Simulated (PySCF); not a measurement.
# C6H6CrN6 ([Cr(NCH)6]3+): the cost of one run

Programs: PySCF 2.14.0, with routines of our own; each step states its level. All values are computed. Atoms count from 0.

## (1) The starting structure

19 atoms, charge 3, states of the metal's open shell are computed; geometry from: model start, shaken.

## (2) Geometry optimisation at PBE0-D3(BJ)/def2-SVP

The job: settings as JSON, then the geometry in Å.

```
{"job": {"xc": "PBE0", "basis": "def2-SVP", "d3": "d3bj", "grid": 1, "maxiter": 45, "solvent": "water", "kind": "geom"}, "charge": 3, "metal": "Cr", "open_shell": "d3"}
Cr     0.000020     0.004480    -0.004110
N     -0.013360    -0.006820     2.020130
C      0.000900     0.020100     3.177620
H     -0.009310     0.007350     4.270350
N      0.001580    -0.013960    -2.035440
C      0.010430    -0.020160    -3.191860
H     -0.028520    -0.019340    -4.292630
N      2.031470    -0.019010     0.004070
C      3.187350    -0.002800    -0.037750
H      4.256920    -0.000730     0.001700
N     -2.057950    -0.007170    -0.014680
C     -3.197130     0.015910    -0.012110
H     -4.265490     0.013270    -0.008750
N     -0.001680     2.036660     0.000960
C     -0.018380     3.186140     0.020380
H     -0.023210     4.277890     0.001790
N     -0.009620    -2.004990     0.011430
C     -0.017990    -3.183880     0.008650
H     -0.002830    -4.254760    -0.001000
```

Run with:

```console
$ OMP_NUM_THREADS=1 python lf_run.py task.json out
```

One launch serves the whole session: the jobs run in the order shown.

Q: Estimate the wall time and peak memory of this first job on 1 thread of Arm Neoverse V2, shared host.

About 8.4 min, with a peak of 1.8 GiB.
